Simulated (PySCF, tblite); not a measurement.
# C₃H₃F₅GeO: geometry, infrared bands and NMR shifts

Wanted: the infrared bands and NMR shifts of C₃H₃F₅GeO (`C=[C](OC(F)(F)F)[GeH]([F])[F]`), by calculation.

The runs use tblite 0.8.0 and PySCF 2.14.0, with density-fitted response routines of our own; the level of theory stands in each step. All values are computed, except where a source is named. Atoms are numbered from 0 throughout.

## 1. The starting structure

13 atoms, charge 0, multiplicity 1; geometry from: force field or distance geometry start.

Bonds of the start (Å): C0–C1 1.33, C1–O2 1.39, O2–C3 1.42, C3–F4 1.38, C3–F5 1.39, C3–F6 1.40, C1–Ge7 1.93, Ge7–F8 1.78, Ge7–F9 1.74, C0–H10 1.09, C0–H11 1.09, Ge7–H12 1.56.

## 2. Relaxing the molecule with GFN2-xTB

The job: settings as JSON, then the geometry in Å.

```
{"job": {"kind": "relax", "xc": "GFN2-xTB", "basis": "xTB"}, "charge": 0, "multiplicity": 1}
C      0.394400     1.519000    -0.898200
C      0.243800     0.572600     0.019500
O     -0.876400     0.475000     0.838800
C     -1.936900    -0.425300     0.565500
F     -2.970600    -0.378000     1.484000
F     -1.390800    -1.696800     0.481500
F     -2.455900    -0.035000    -0.670900
Ge     1.712100    -0.668500     0.190200
F      1.183100    -2.230400    -0.484500
F      3.138300    -0.136700    -0.655100
H     -0.380900     2.272200    -1.070400
H      1.286600     1.568300    -1.519400
H      2.048800    -0.836000     1.701300
```

Run with:

```bash
$ OMP_NUM_THREADS=1 python probes_run.py task.json out
```

One launch serves the whole session: the jobs run in the order shown.

The log of the run:

```text
step      E/eV     max force
  0   -1024.59194    3.008
  1   -1024.98522    1.937
  2   -1025.18198    1.551
  3   -1025.23288    0.753
  4   -1025.30330    0.750
  5   -1025.33358    0.743
  6   -1025.37530    0.477
  7   -1025.39560    0.297
  8   -1025.40520    0.284
  9   -1025.41199    0.267
 10   -1025.42055    0.267
 11   -1025.42987    0.295
 12   -1025.43805    0.212
 13   -1025.44385    0.201
 14   -1025.44783    0.191
 15   -1025.45081    0.168
 16   -1025.45357    0.148
 17   -1025.45610    0.131
 18   -1025.45817    0.119
 19   -1025.45982    0.140
 20   -1025.46120    0.109
 21   -1025.46237    0.081
 22   -1025.46347    0.081
 23   -1025.46467    0.103
 24   -1025.46615    0.130
 25   -1025.46805    0.115
 26   -1025.47041    0.129
 27   -1025.47329    0.138
 28   -1025.47680    0.182
 29   -1025.48044    0.168
 30   -1025.48326    0.116
 31   -1025.48525    0.098
 32   -1025.48705    0.115
 33   -1025.48949    0.156
 34   -1025.49322    0.176
 35   -1025.49822    0.174
 36   -1025.50390    0.218
 37   -1025.51007    0.236
 38   -1025.51704    0.306
 39   -1025.52383    0.299
 40   -1025.52857    0.430
 41   -1025.53761    0.246
 42   -1025.54337    0.153
 43   -1025.54661    0.156
 44   -1025.55031    0.188
 45   -1025.55331    0.179
 46   -1025.55600    0.173
 47   -1025.55858    0.133
 48   -1025.56133    0.119
 49   -1025.56361    0.116
 50   -1025.56509    0.116
 51   -1025.56654    0.085
 52   -1025.56736    0.076
 53   -1025.56797    0.074
 54   -1025.56873    0.078
 55   -1025.57006    0.124
 56   -1025.57211    0.151
 57   -1025.57475    0.141
 58   -1025.57760    0.133
 59   -1025.58056    0.157
 60   -1025.58355    0.161
 61   -1025.58608    0.110
 62   -1025.58712    0.098
 63   -1025.58761    0.216
 64   -1025.58872    0.093
 65   -1025.58936    0.061
 66   -1025.59193    0.098
 67   -1025.59499    0.159
 68   -1025.59693    0.230
 69   -1025.59922    0.107
 70   -1025.60065    0.078
 71   -1025.60223    0.146
 72   -1025.60333    0.113
 73   -1025.60520    0.126
 74   -1025.60845    0.167
 75   -1025.61135    0.172
 76   -1025.60473    0.736
 77   -1025.61658    0.146
 78   -1025.62011    0.142
 79   -1025.62709    0.619
 80   -1025.63398    0.157
 81   -1025.64012    0.147
 82   -1025.63897    0.611
 83   -1025.64890    0.154
 84   -1025.65195    0.148
 85   -1025.65405    0.516
 86   -1025.66091    0.136
 87   -1025.66328    0.117
 88   -1025.66731    0.154
 89   -1025.66836    0.112
 90   -1025.66946    0.067
 91   -1025.67056    0.072
 92   -1025.67161    0.085
 93   -1025.67283    0.099
 94   -1025.67412    0.088
 95   -1025.67535    0.097
 96   -1025.67701    0.116
 97   -1025.67902    0.128
 98   -1025.68156    0.116
 99   -1025.68402    0.116
100   -1025.68579    0.123
101   -1025.68636    0.070
102   -1025.68671    0.043
103   -1025.68688    0.021
104   -1025.68692    0.021
105   -1025.68697    0.020
106   -1025.68707    0.035
107   -1025.68721    0.043
108   -1025.68741    0.038
109   -1025.68759    0.039
110   -1025.68771    0.031
111   -1025.68777    0.017
112   -1025.68780    0.010
```

Step by step: (not every step is listed)

```
step  energy from step 0 (eV)  largest force (eV/Å)
   0                   0.0000                3.0078
   1                  -0.3933                1.9368
   2                  -0.5900                1.5510
   3                  -0.6409                0.7526
   4                  -0.7114                0.7501
   5                  -0.7416                0.7428
   6                  -0.7834                0.4770
   7                  -0.8037                0.2970
   8                  -0.8133                0.2838
  17                  -0.8642                0.1309
  26                  -0.8785                0.1293
  35                  -0.9063                0.1738
  44                  -0.9584                0.1884
  53                  -0.9760                0.0744
  62                  -0.9952                0.0977
  71                  -1.0103                0.1457
  80                  -1.0420                0.1569
  89                  -1.0764                0.1120
  98                  -1.0896                0.1161
 107                  -1.0953                0.0433
 108                  -1.0955                0.0382
 109                  -1.0956                0.0394
 110                  -1.0958                0.0311
 111                  -1.0958                0.0167
 112                  -1.0959                0.0099
```

Close pairs (by a distance rule), those that changed most:

```
   bond  before (Å)  after (Å)  change (Å)
  O2–C3       1.418      1.307      -0.111
  C3–F4       1.384      1.317      -0.067
Ge7–H12       1.557      1.496      -0.061
 C1–Ge7       1.930      1.988      +0.058
 Ge7–F8       1.782      1.733      -0.049
  C3–F6       1.397      1.352      -0.044
  C3–F5       1.386      1.356      -0.030
 C0–H10       1.095      1.077      -0.017
```

The end geometry stands in the next job.

## 3. Infrared spectrum with GFN2-xTB

The job: settings as JSON, then the geometry in Å.

```
{"job": {"kind": "ir", "xc": "GFN2-xTB", "basis": "xTB"}, "charge": 0, "multiplicity": 1}
C      0.473804     1.792538    -0.908892
C      0.034909     0.699714    -0.311336
O     -1.308360     0.641394     0.088505
C     -1.644359    -0.405670     0.794483
F     -2.912487    -0.350282     1.144931
F     -0.916829    -0.534797     1.931621
F     -1.453739    -1.580505     0.152534
Ge     1.208922    -0.880406    -0.032745
F      1.126030    -1.814710    -1.489687
F      2.790791    -0.184165    -0.163133
H     -0.169133     2.636395    -1.095615
H      1.503170     1.846267    -1.220132
H      1.262893    -1.865286     1.091735
```

The log of the run:

```text
mode    cm-1     km/mol
  1      36.6      4.86
  2      57.7      0.03
  3     103.7      0.09
  4     114.7      1.01
  5     133.1      7.88
  6     163.3     28.70
  7     185.2     25.09
  8     248.6      7.02
  9     284.3     17.51
 10     382.4      1.73
 11     410.9      4.79
 12     418.5     15.95
 13     458.0     17.93
 14     488.5    114.05
 15     491.4    137.25
 16     553.0     24.97
 17     565.7     12.62
 18     574.1     31.28
 19     631.2     26.77
 20     637.9     58.96
 21     723.7      6.08
 22     831.9     58.49
 23     898.6     23.53
 24     952.3     84.69
 25     958.2    403.75
 26    1109.5     89.41
 27    1147.6    399.61
 28    1253.4    660.41
 29    1338.6      3.42
 30    1664.5     36.44
 31    1964.6    229.61
 32    3093.2      3.36
 33    3136.3      4.05
```

Which atoms move in the most intense modes:

| cm⁻¹ | km/mol | atoms |
| --- | --- | --- |
| 488 | 114.0 | F8 61 %, Ge7 20 % |
| 491 | 137.2 | F9 64 %, Ge7 21 % |
| 952 | 84.7 | O2 21 %, C3 20 %, H11 19 %, C0 14 % |
| 958 | 403.8 | C3 69 %, F6 15 % |
| 1110 | 89.4 | C3 31 %, C1 24 %, O2 20 %, F4 14 % |
| 1148 | 399.6 | C3 36 %, C1 27 %, O2 15 % |
| 1253 | 660.4 | C3 65 %, O2 30 % |
| 1965 | 229.6 | H12 98 % |

## 4. Shielding tensors: PBE0/pcSseg-1

Same as in step 3 but for these lines:

```diff
@@ -1,2 +1,2 @@
-{"job": {"kind": "ir", "xc": "GFN2-xTB", "basis": "xTB"}, "charge": 0, "multiplicity": 1}
+{"job": {"kind": "nmr", "xc": "PBE0", "basis": "pcSseg-1"}, "charge": 0, "multiplicity": 1}
 C      0.473804     1.792538    -0.908892
```

Level: GIAO PBE0/pcSseg-1 NMR shielding, non-relativistic, gas phase.

The log of the run:

```text
coarse grid: 62056 points
cycle   1  E = -2766.0641730315  dE =  1.019e+00  |g| = 1.578e+00  |ddm| = 3.510e+00
cycle   2  E = -2765.5423022375  dE =  5.219e-01  |g| = 2.426e+00  |ddm| = 2.184e+00
cycle   3  E = -2766.3905174111  dE = -8.482e-01  |g| = 2.539e-01  |ddm| = 1.496e+00
cycle   4  E = -2766.3991687543  dE = -8.651e-03  |g| = 1.154e-01  |ddm| = 2.259e-01
cycle   5  E = -2766.4014051980  dE = -2.236e-03  |g| = 2.947e-02  |ddm| = 8.159e-02
cycle   6  E = -2766.4015596057  dE = -1.544e-04  |g| = 7.920e-03  |ddm| = 2.325e-02
cycle   7  E = -2766.4015732745  dE = -1.367e-05  |g| = 2.239e-03  |ddm| = 6.647e-03
cycle   8  E = -2766.4015738961  dE = -6.216e-07  |g| = 4.111e-04  |ddm| = 1.238e-03
final grid: 132008 points
cycle   9  E = -2766.4015391254  dE = -9.423e-08  |g| = 5.167e-04  |ddm| = 1.807e-03
cycle  10  E = -2766.4015390992  dE =  2.615e-08  |g| = 6.870e-04  |ddm| = 6.863e-04
cycle  11  E = -2766.4015391598  dE = -6.055e-08  |g| = 6.028e-05  |ddm| = 3.805e-04
cycle  12  E = -2766.4015391603  dE = -5.102e-10  |g| = 1.322e-05  |ddm| = 4.101e-05
converged SCF energy = -2766.4015391603

GIAO shielding tensors (ppm)
atom      isotropic    diamagn.    paramagn.     s11        s22        s33       span
  0 C       66.329     254.179    -187.850    -49.241     81.471    166.756    215.997
  1 C       27.457     264.551    -237.094    -72.597     62.838     92.129    164.726
  2 O      160.278     398.893    -238.615    125.627    166.015    189.193     63.566
  3 C       56.631     238.864    -182.233     50.103     52.001     67.790     17.687
  4 F      249.515     467.119    -217.604    183.334    215.807    349.404    166.070
  5 F      228.495     475.441    -246.946    146.719    196.499    342.268    195.549
  6 F      233.821     475.391    -241.570    153.972    203.363    344.126    190.154
  7 Ge    1352.747    2753.845   -1401.098   1305.853   1331.076   1421.312    115.460
  8 F      331.025     476.288    -145.263    253.011    356.430    383.634    130.623
  9 F      344.853     477.392    -132.538    268.809    380.198    385.552    116.742
 10 H       25.464      29.473      -4.009     22.043     23.934     30.414      8.371
 11 H       25.597      30.099      -4.502     22.659     23.197     30.936      8.276
 12 H       25.421      26.800      -1.378     18.347     21.420     36.497     18.150
```

It took 68 s on 1 thread of Arm Neoverse N1, shared host; peak memory 1 GiB.

Shifts follow as δ = σ(reference) − σ, with reference shieldings (ppm) from runs at the same level and on the same kind of geometry: ¹H TMS 31.72, ¹³C TMS 186.9, ¹⁹F CFCl3 170.9, ¹⁷O H2O 336.1, ⁷³Ge GeMe4 1331. The references are single molecules in the gas phase, so shifts against H2O, NH3, PH3, H3PO4 or CFCl3 are not on the usual liquid scales and can be off by tens of ppm. Atoms listed in one row are averaged.

```
     atoms                                                  environment  σ (ppm)  δ (ppm)
        C1                                 alkene carbon bearing oxygen     27.5    159.5
        C3                                                   CF3 carbon     56.6    130.3
        C0                β carbon of an enol-ether or enamine type C=C     66.3    120.6
       H12                     hydrogen on a germanium bonded to C, 2 F    25.42     6.30
       H10  hydrogen on a β carbon of an enol-ether or enamine type C=C    25.46     6.25
       H11  hydrogen on a β carbon of an enol-ether or enamine type C=C    25.60     6.12
        O2                                                 ether oxygen    160.3    175.8
F4, F5, F6                                    fluorine of an OCF3 group    237.3    -66.3
    F8, F9                                        fluorine bonded to Ge    337.9   -167.0
       Ge7                                germanium bonded to C, 2 F, H     1353      -22
```

Charges from the same density, by scheme (e):

```csv
atoms,Mulliken,IAO,Hirshfeld,ESP fit
C0,-0.12,-0.30,-0.08,-0.44
C1,-0.28,-0.08,-0.02,0.04
O2,-0.41,-0.30,-0.11,-0.25
C3,0.96,0.94,0.31,0.68
"F4, F5, F6",-0.26,-0.27,-0.08,-0.19
Ge7,1.26,1.30,0.51,0.78
"F8, F9",-0.49,-0.52,-0.24,-0.34
```

Mayer bond orders: C0–C1 1.98, C1–O2 0.85, O2–C3 1.12, C3–F4 1.09, C3–F5 0.96, C3–F6 0.95, C1–Ge7 0.73, Ge7–F8 0.83, Ge7–F9 0.80.

## 5. Outcome

| quantity | value |
| --- | --- |
| strongest single infrared mode (GFN2-xTB) | 1253 cm⁻¹, 660 km/mol |
| zero-point energy (GFN2-xTB) | 37.2 kcal/mol |
| ¹³C shifts against TMS (PBE0/pcSseg-1) | 159.5, 130.3, 120.6 ppm |
| ¹H shifts against TMS (PBE0/pcSseg-1) | 6.30, 6.25, 6.12 ppm |
| ¹⁷O shifts against H2O (PBE0/pcSseg-1) | 175.8 ppm |
| ¹⁹F shifts against CFCl3 (PBE0/pcSseg-1, means over atoms taken as alike) | -66.3, -167.0 ppm |
| ⁷³Ge shifts against GeMe4 (PBE0/pcSseg-1) | -22 ppm |

The optimisation took 112 steps and gained 1.096 eV; among the close pairs (by a distance rule), O2–C3 changed most, from 1.418 to 1.307 Å. All 33 modes are real, so the xTB geometry is a minimum. The strongest single mode, at 1253 cm⁻¹, moves mainly C3. GFN2-xTB is a fitted tight-binding method: band positions and strengths are rough. Its intensities can rank the bands wrongly. The most deshielded carbon is C1 (alkene carbon bearing oxygen), at 159.5 ppm: an sp2 carbon further deshielded by the attached heteroatom. At PBE0/pcSseg-1: The widest tensor belongs to C0: span 216 ppm, with a paramagnetic part of -188 ppm. Spin-orbit coupling is left out, which matters for shieldings and couplings at and beside the heavy atoms.
